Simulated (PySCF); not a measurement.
# CH₉ClSi₃: core binding energies at several levels of theory, part 3 of 4

PySCF 2.14.0. Atoms count from 0. Earlier steps stand in the parts before.

## 8. Core holes by ΔSCF: SCAN, X2C

Job settings and geometry (Å):

```
{"job": {"kind": "xps", "basis": "pcX-1"}, "charge": 0, "multiplicity": 1}
Si    -1.874641     0.960511     0.175280
Si     0.082532    -0.047811    -0.633566
Si     1.969663     0.953376     0.340824
C      0.021774    -1.890884    -0.158322
Cl    -1.531923    -2.603879    -0.700221
H     -3.070224     0.584957    -0.635062
H     -1.723772     2.449117     0.156022
H     -2.074542     0.524952     1.592596
H      0.159637     0.061009    -2.123874
H      1.843584     0.905716     1.831307
H      2.065781     2.382737    -0.087038
H      3.227967     0.244429    -0.051366
H      0.836383    -2.463688    -0.624090
H      0.087098    -2.024153     0.931442
```

Level: delta-SCF UKS SCAN, pcX-1 on the ionised atom, pcseg-1 elsewhere, spin-free X2C.

Standard output:

```text
ground state, core basis on atom 0 (Si), 153 functions
  cycle   1  E = -1375.15034996  |g| = 2.28e-01
  cycle   2  E = -1375.15211592  |g| = 2.15e-01
  cycle   3  E = -1375.16629530  |g| = 5.11e-02
  cycle   4  E = -1375.16699769  |g| = 2.16e-02
  cycle   5  E = -1375.16712477  |g| = 5.81e-03
  cycle   6  E = -1375.16713659  |g| = 1.01e-03
  cycle   7  E = -1375.16713875  |g| = 2.46e-04
  E(ground) = -1375.22385502 Eh
hole in Si 1s of atom 0
  cycle   1  E = -1306.24219099  |g| = 4.35e+00
  cycle   2  E = -1306.41048517  |g| = 2.06e+00
  cycle   3  E = -1306.99640912  |g| = 6.65e-01
  cycle   4  E = -1307.26570533  |g| = 2.48e-01
  cycle   5  E = -1307.30630173  |g| = 9.69e-02
  cycle   6  E = -1307.31094629  |g| = 3.62e-02
  cycle   7  E = -1307.31165063  |g| = 9.11e-03
  cycle   8  E = -1307.31170971  |g| = 2.28e-03
  cycle   9  E = -1307.31171199  |g| = 6.52e-04
  cycle  10  E = -1307.31171237  |g| = 1.76e-04
  E(ion) = -1307.37647152 Eh   <S^2> = 0.7525   hole on atom = 1.000   binding energy = 1846.221 eV
hole in Si 2p of atom 0
  cycle   1  E = -1370.89782558  |g| = 1.23e+00
  cycle   2  E = -1370.78689585  |g| = 1.04e+00
  cycle   3  E = -1371.19454157  |g| = 2.07e-01
  cycle   4  E = -1371.22455258  |g| = 8.80e-02
  cycle   5  E = -1371.22877068  |g| = 4.42e-02
  cycle   6  E = -1371.22988546  |g| = 7.05e-03
  cycle   7  E = -1371.22991696  |g| = 2.14e-03
  cycle   8  E = -1371.22992001  |g| = 4.83e-04
  E(ion) = -1371.29806909 Eh   <S^2> = 0.7520   hole on atom = 1.002   binding energy = 106.826 eV
  2p3/2 = 106.622 eV   2p1/2 = 107.242 eV
ground state, core basis on atom 1 (Si), 153 functions
  cycle   1  E = -1375.16693677  |g| = 1.80e-01
  cycle   2  E = -1375.16703761  |g| = 3.33e-02
  cycle   3  E = -1375.16711875  |g| = 2.42e-02
  cycle   4  E = -1375.16735887  |g| = 5.07e-03
  cycle   5  E = -1375.16736472  |g| = 1.18e-03
  cycle   6  E = -1375.16736675  |g| = 2.53e-04
  E(ground) = -1375.22363967 Eh
hole in Si 1s of atom 1
  cycle   1  E = -1306.23633618  |g| = 4.35e+00
  cycle   2  E = -1306.12526623  |g| = 2.21e+00
  cycle   3  E = -1306.72063798  |g| = 8.94e-01
  cycle   4  E = -1307.25213624  |g| = 3.06e-01
  cycle   5  E = -1307.31002330  |g| = 1.24e-01
  cycle   6  E = -1307.31743702  |g| = 4.68e-02
  cycle   7  E = -1307.31868578  |g| = 7.36e-03
  cycle   8  E = -1307.31871850  |g| = 2.92e-03
  cycle   9  E = -1307.31872528  |g| = 7.83e-04
  cycle  10  E = -1307.31872721  |g| = 3.19e-04
  E(ion) = -1307.38292844 Eh   <S^2> = 0.7527   hole on atom = 1.000   binding energy = 1846.040 eV
hole in Si 2p of atom 1
  cycle   1  E = -1370.89138862  |g| = 1.24e+00
  cycle   2  E = -1370.57426811  |g| = 1.22e+00
  cycle   3  E = -1371.16920087  |g| = 2.94e-01
  cycle   4  E = -1371.22936181  |g| = 1.01e-01
  cycle   5  E = -1371.23382899  |g| = 5.90e-02
  cycle   6  E = -1371.23589578  |g| = 6.12e-03
  cycle   7  E = -1371.23591393  |g| = 3.19e-03
  cycle   8  E = -1371.23592299  |g| = 6.24e-04
  cycle   9  E = -1371.23592274  |g| = 3.37e-04
  E(ion) = -1371.30360701 Eh   <S^2> = 0.7526   hole on atom = 1.002   binding energy = 106.670 eV
  2p3/2 = 106.453 eV   2p1/2 = 107.073 eV
ground state, core basis on atom 3 (C), 141 functions
  cycle   1  E = -1375.06933103  |g| = 4.67e-02
  cycle   2  E = -1375.06886951  |g| = 5.99e-02
  cycle   3  E = -1375.06988668  |g| = 9.71e-03
  cycle   4  E = -1375.06990609  |g| = 4.34e-03
  cycle   5  E = -1375.06991447  |g| = 6.58e-04
  cycle   6  E = -1375.06991622  |g| = 9.62e-05
  E(ground) = -1375.16853851 Eh
hole in C 1s of atom 3
  cycle   1  E = -1363.76830890  |g| = 1.51e+00
  cycle   2  E = -1361.20059601  |g| = 2.34e+00
  cycle   3  E = -1364.10423218  |g| = 5.96e-01
  cycle   4  E = -1364.31747055  |g| = 2.42e-01
  cycle   5  E = -1364.34312147  |g| = 1.28e-01
  cycle   6  E = -1364.35192382  |g| = 1.83e-02
  cycle   7  E = -1364.35216132  |g| = 5.16e-03
  cycle   8  E = -1364.35218819  |g| = 2.01e-03
  cycle   9  E = -1364.35219302  |g| = 1.20e-03
  cycle  10  E = -1364.35219780  |g| = 4.65e-04
  E(ion) = -1364.44684984 Eh   <S^2> = 0.7766   hole on atom = 1.000   binding energy = 291.752 eV
ground state, core basis on atom 4 (Cl), 153 functions
  cycle   1  E = -1375.24912185  |g| = 3.16e-01
  cycle   2  E = -1375.24902023  |g| = 5.01e-02
  cycle   3  E = -1375.24845876  |g| = 6.07e-02
  cycle   4  E = -1375.24945599  |g| = 1.19e-02
  cycle   5  E = -1375.24948542  |g| = 2.69e-03
  cycle   6  E = -1375.24948607  |g| = 2.71e-04
  E(ground) = -1375.33513415 Eh
hole in Cl 1s of atom 4
  cycle   1  E = -1270.05197078  |g| = 5.47e+00
  cycle   2  E = -1269.89447714  |g| = 2.29e+00
  cycle   3  E = -1269.86910668  |g| = 1.49e+00
  cycle   4  E = -1271.27781821  |g| = 2.18e-01
  cycle   5  E = -1271.28057358  |g| = 1.73e-01
  cycle   6  E = -1271.29828190  |g| = 3.22e-02
  cycle   7  E = -1271.29868987  |g| = 1.64e-02
  cycle   8  E = -1271.29890319  |g| = 2.06e-03
  cycle   9  E = -1271.29890582  |g| = 4.98e-04
  E(ion) = -1271.39219398 Eh   <S^2> = 0.7527   hole on atom = 1.000   binding energy = 2828.431 eV
hole in Cl 2p of atom 4
  cycle   1  E = -1367.18543063  |g| = 1.70e+00
  cycle   2  E = -1366.58942476  |g| = 1.48e+00
  cycle   3  E = -1367.30384224  |g| = 6.99e-01
  cycle   4  E = -1367.63922990  |g| = 1.42e-01
  cycle   5  E = -1367.64694224  |g| = 8.99e-02
  cycle   6  E = -1367.65111440  |g| = 1.87e-02
  cycle   7  E = -1367.65139376  |g| = 4.24e-03
  cycle   8  E = -1367.65140725  |g| = 9.10e-04
  cycle   9  E = -1367.65140902  |g| = 3.77e-04
  E(ion) = -1367.74535681 Eh   <S^2> = 0.7518   hole on atom = 1.001   binding energy = 206.528 eV
  2p3/2 = 205.913 eV   2p1/2 = 207.557 eV
```

It took 34 s on 1 thread of Arm Neoverse V2, shared host; peak memory 0.56 GiB.

Binding energies by hole, beside the orbital energy of the ground state; the difference holds orbital relaxation and, for a density functional, its self-interaction error:

```csv
hole,stands for,environment,ΔSCF (eV; 2p as the shell's mean),−ε (eV),⟨S²⟩
Si1s on Si0,"Si0, Si2","silicon bonded to Si, 3 H",1846.22,1793.4,0.752
Si2p on Si0,"Si0, Si2","silicon bonded to Si, 3 H",106.83,96.3,0.752
Si1s on Si1,Si1,"silicon bonded to C, 2 Si, H",1846.04,1793.5,0.753
Si2p on Si1,Si1,"silicon bonded to C, 2 Si, H",106.66,96.4,0.753
C1s on C3,C3,sp3 CH2 bonded to Cl and Si,291.75,275.2,0.777
Cl1s on Cl4,Cl4,chlorine bonded to C,2828.43,2763.6,0.753
Cl2p on Cl4,Cl4,chlorine bonded to C,206.46,193.4,0.752
```

Each hole run stands for the others of its class of like atoms.

With the spin-orbit splitting: Si0 2p3/2 106.62, 2p1/2 107.24 eV; Si1 2p3/2 106.45, 2p1/2 107.07 eV; Cl4 2p3/2 205.91, 2p1/2 207.56 eV. The table gives each 2p level as the mean over the whole 2p shell (two parts 2p3/2, one part 2p1/2), which differs a little from the single hole in the log.

## 9. Core holes by ΔSCF: SCAN, X2C

The job, as its differences from that of step 8:

```diff
@@ -1,2 +1,2 @@
-{"job": {"kind": "xps", "basis": "pcX-1"}, "charge": 0, "multiplicity": 1}
+{"job": {"kind": "xps", "basis": "def2-TZVP"}, "charge": 0, "multiplicity": 1}
 Si    -1.874641     0.960511     0.175280
```

With the program's defaults for keys left out, this is: delta-SCF UKS SCAN, def2-TZVP on the ionised atom, pcseg-1 elsewhere, spin-free X2C.

Standard output:

```text
ground state, core basis on atom 0 (Si), 150 functions
  cycle   1  E = -1375.09461066  |g| = 2.28e-01
  cycle   2  E = -1375.09628520  |g| = 2.17e-01
  cycle   3  E = -1375.11061224  |g| = 5.22e-02
  cycle   4  E = -1375.11137464  |g| = 2.05e-02
  cycle   5  E = -1375.11149619  |g| = 5.79e-03
  cycle   6  E = -1375.11150476  |g| = 1.15e-03
  cycle   7  E = -1375.11150402  |g| = 2.73e-04
  E(ground) = -1375.16902563 Eh
hole in Si 1s of atom 0
  cycle   1  E = -1306.16597456  |g| = 2.95e+00
  cycle   2  E = -1305.95639860  |g| = 1.79e+00
  cycle   3  E = -1306.71816544  |g| = 6.71e-01
  cycle   4  E = -1307.08926600  |g| = 1.90e-01
  cycle   5  E = -1307.10706136  |g| = 1.21e-01
  cycle   6  E = -1307.11539622  |g| = 2.06e-02
  cycle   7  E = -1307.11562494  |g| = 7.55e-03
  cycle   8  E = -1307.11566833  |g| = 1.69e-03
  cycle   9  E = -1307.11566944  |g| = 7.09e-04
  cycle  10  E = -1307.11567031  |g| = 2.85e-04
  E(ion) = -1307.18082837 Eh   <S^2> = 0.7524   hole on atom = 1.000   binding energy = 1850.053 eV
hole in Si 2p of atom 0
  cycle   1  E = -1370.83940944  |g| = 1.18e+00
  cycle   2  E = -1370.62457255  |g| = 1.03e+00
  cycle   3  E = -1371.10610085  |g| = 2.67e-01
  cycle   4  E = -1371.16156569  |g| = 9.36e-02
  cycle   5  E = -1371.16547793  |g| = 5.68e-02
  cycle   6  E = -1371.16733119  |g| = 8.43e-03
  cycle   7  E = -1371.16737943  |g| = 1.69e-03
  cycle   8  E = -1371.16738329  |g| = 6.81e-04
  cycle   9  E = -1371.16738177  |g| = 1.62e-04
  E(ion) = -1371.23752137 Eh   <S^2> = 0.7519   hole on atom = 1.003   binding energy = 106.982 eV
  2p3/2 = 106.776 eV   2p1/2 = 107.386 eV
ground state, core basis on atom 1 (Si), 150 functions
  cycle   1  E = -1375.11409402  |g| = 4.01e-02
  cycle   2  E = -1375.11406644  |g| = 3.05e-02
  cycle   3  E = -1375.11424658  |g| = 1.14e-02
  cycle   4  E = -1375.11428713  |g| = 1.97e-03
  cycle   5  E = -1375.11428960  |g| = 4.55e-04
  E(ground) = -1375.17146447 Eh
hole in Si 1s of atom 1
  cycle   1  E = -1306.16384789  |g| = 2.95e+00
  cycle   2  E = -1305.88445917  |g| = 1.87e+00
  cycle   3  E = -1306.60308258  |g| = 7.96e-01
  cycle   4  E = -1307.09745201  |g| = 2.03e-01
  cycle   5  E = -1307.11860294  |g| = 1.19e-01
  cycle   6  E = -1307.12678614  |g| = 1.78e-02
  cycle   7  E = -1307.12695372  |g| = 6.43e-03
  cycle   8  E = -1307.12698462  |g| = 1.72e-03
  cycle   9  E = -1307.12698834  |g| = 7.25e-04
  cycle  10  E = -1307.12698724  |g| = 3.20e-04
  E(ion) = -1307.19159686 Eh   <S^2> = 0.7526   hole on atom = 1.000   binding energy = 1849.826 eV
hole in Si 2p of atom 1
  cycle   1  E = -1370.83708683  |g| = 1.19e+00
  cycle   2  E = -1370.42591105  |g| = 1.22e+00
  cycle   3  E = -1371.08795130  |g| = 3.37e-01
  cycle   4  E = -1371.17155428  |g| = 9.95e-02
  cycle   5  E = -1371.17542756  |g| = 6.52e-02
  cycle   6  E = -1371.17798041  |g| = 7.08e-03
  cycle   7  E = -1371.17801261  |g| = 2.52e-03
  cycle   8  E = -1371.17801631  |g| = 7.98e-04
  cycle   9  E = -1371.17802062  |g| = 3.28e-04
  E(ion) = -1371.24757224 Eh   <S^2> = 0.7524   hole on atom = 1.003   binding energy = 106.775 eV
  2p3/2 = 106.565 eV   2p1/2 = 107.175 eV
ground state, core basis on atom 3 (C), 148 functions
  cycle   1  E = -1375.09134513  |g| = 2.37e-02
  cycle   2  E = -1375.09134123  |g| = 2.25e-02
  cycle   3  E = -1375.09149586  |g| = 4.26e-03
  cycle   4  E = -1375.09150175  |g| = 1.95e-03
  cycle   5  E = -1375.09150335  |g| = 5.86e-04
  cycle   6  E = -1375.09150388  |g| = 6.17e-05
  E(ground) = -1375.19026805 Eh
hole in C 1s of atom 3
  cycle   1  E = -1363.78806436  |g| = 1.47e+00
  cycle   2  E = -1361.21581101  |g| = 2.21e+00
  cycle   3  E = -1364.07001554  |g| = 6.45e-01
  cycle   4  E = -1364.32835290  |g| = 2.31e-01
  cycle   5  E = -1364.34808555  |g| = 1.34e-01
  cycle   6  E = -1364.35817735  |g| = 2.16e-02
  cycle   7  E = -1364.35851325  |g| = 4.73e-03
  cycle   8  E = -1364.35853865  |g| = 2.20e-03
  cycle   9  E = -1364.35854584  |g| = 1.37e-03
  cycle  10  E = -1364.35854925  |g| = 5.01e-04
  cycle  11  E = -1364.35854885  |g| = 2.51e-04
  E(ion) = -1364.45317230 Eh   <S^2> = 0.7760   hole on atom = 1.000   binding energy = 292.171 eV
ground state, core basis on atom 4 (Cl), 150 functions
  cycle   1  E = -1375.09902031  |g| = 4.12e-02
  cycle   2  E = -1375.09887100  |g| = 3.68e-02
  cycle   3  E = -1375.09914673  |g| = 1.53e-02
  cycle   4  E = -1375.09920698  |g| = 3.33e-03
  cycle   5  E = -1375.09920870  |g| = 4.40e-04
  E(ground) = -1375.18399993 Eh
hole in Cl 1s of atom 4
  cycle   1  E = -1269.89056050  |g| = 3.72e+00
  cycle   2  E = -1269.30806472  |g| = 1.98e+00
  cycle   3  E = -1267.97501725  |g| = 2.12e+00
  cycle   4  E = -1270.91869434  |g| = 3.44e-01
  cycle   5  E = -1270.97183062  |g| = 1.94e-01
  cycle   6  E = -1270.99041070  |g| = 6.44e-02
  cycle   7  E = -1270.99269116  |g| = 1.36e-02
  cycle   8  E = -1270.99285183  |g| = 3.68e-03
  cycle   9  E = -1270.99286401  |g| = 1.06e-03
  cycle  10  E = -1270.99286400  |g| = 3.69e-04
  E(ion) = -1271.08839823 Eh   <S^2> = 0.7524   hole on atom = 1.000   binding energy = 2832.586 eV
hole in Cl 2p of atom 4
  cycle   1  E = -1367.02481466  |g| = 1.62e+00
  cycle   2  E = -1366.04554959  |g| = 1.52e+00
  cycle   3  E = -1367.08757334  |g| = 7.34e-01
  cycle   4  E = -1367.46443888  |g| = 1.74e-01
  cycle   5  E = -1367.47579479  |g| = 1.26e-01
  cycle   6  E = -1367.48375076  |g| = 2.65e-02
  cycle   7  E = -1367.48425716  |g| = 6.51e-03
  cycle   8  E = -1367.48429719  |g| = 1.49e-03
  cycle   9  E = -1367.48429742  |g| = 6.06e-04
  cycle  10  E = -1367.48429937  |g| = 2.63e-04
  E(ion) = -1367.57780929 Eh   <S^2> = 0.7516   hole on atom = 1.001   binding energy = 206.975 eV
  2p3/2 = 206.374 eV   2p1/2 = 207.997 eV
```

Wall time 37 s (1 thread of Arm Neoverse V2, shared host); peak memory 0.56 GiB.

The holes in one table. −ε is the ground-state orbital energy:

```csv
hole,stands for,environment,ΔSCF (eV; 2p as the shell's mean),−ε (eV),⟨S²⟩
Si1s on Si0,"Si0, Si2","silicon bonded to Si, 3 H",1850.05,1794.3,0.752
Si2p on Si0,"Si0, Si2","silicon bonded to Si, 3 H",106.98,96.3,0.752
Si1s on Si1,Si1,"silicon bonded to C, 2 Si, H",1849.83,1794.5,0.753
Si2p on Si1,Si1,"silicon bonded to C, 2 Si, H",106.77,96.4,0.752
C1s on C3,C3,sp3 CH2 bonded to Cl and Si,292.17,275.2,0.776
Cl1s on Cl4,Cl4,chlorine bonded to C,2832.59,2764.3,0.752
Cl2p on Cl4,Cl4,chlorine bonded to C,206.92,193.6,0.752
```

Each hole run stands for the others of its class of like atoms.

With the spin-orbit splitting: Si0 2p3/2 106.78, 2p1/2 107.39 eV; Si1 2p3/2 106.56, 2p1/2 107.18 eV; Cl4 2p3/2 206.37, 2p1/2 208.00 eV. The table gives each 2p level as the mean over the whole 2p shell (two parts 2p3/2, one part 2p1/2), which differs a little from the single hole in the log.

[end of part 3 of 4]
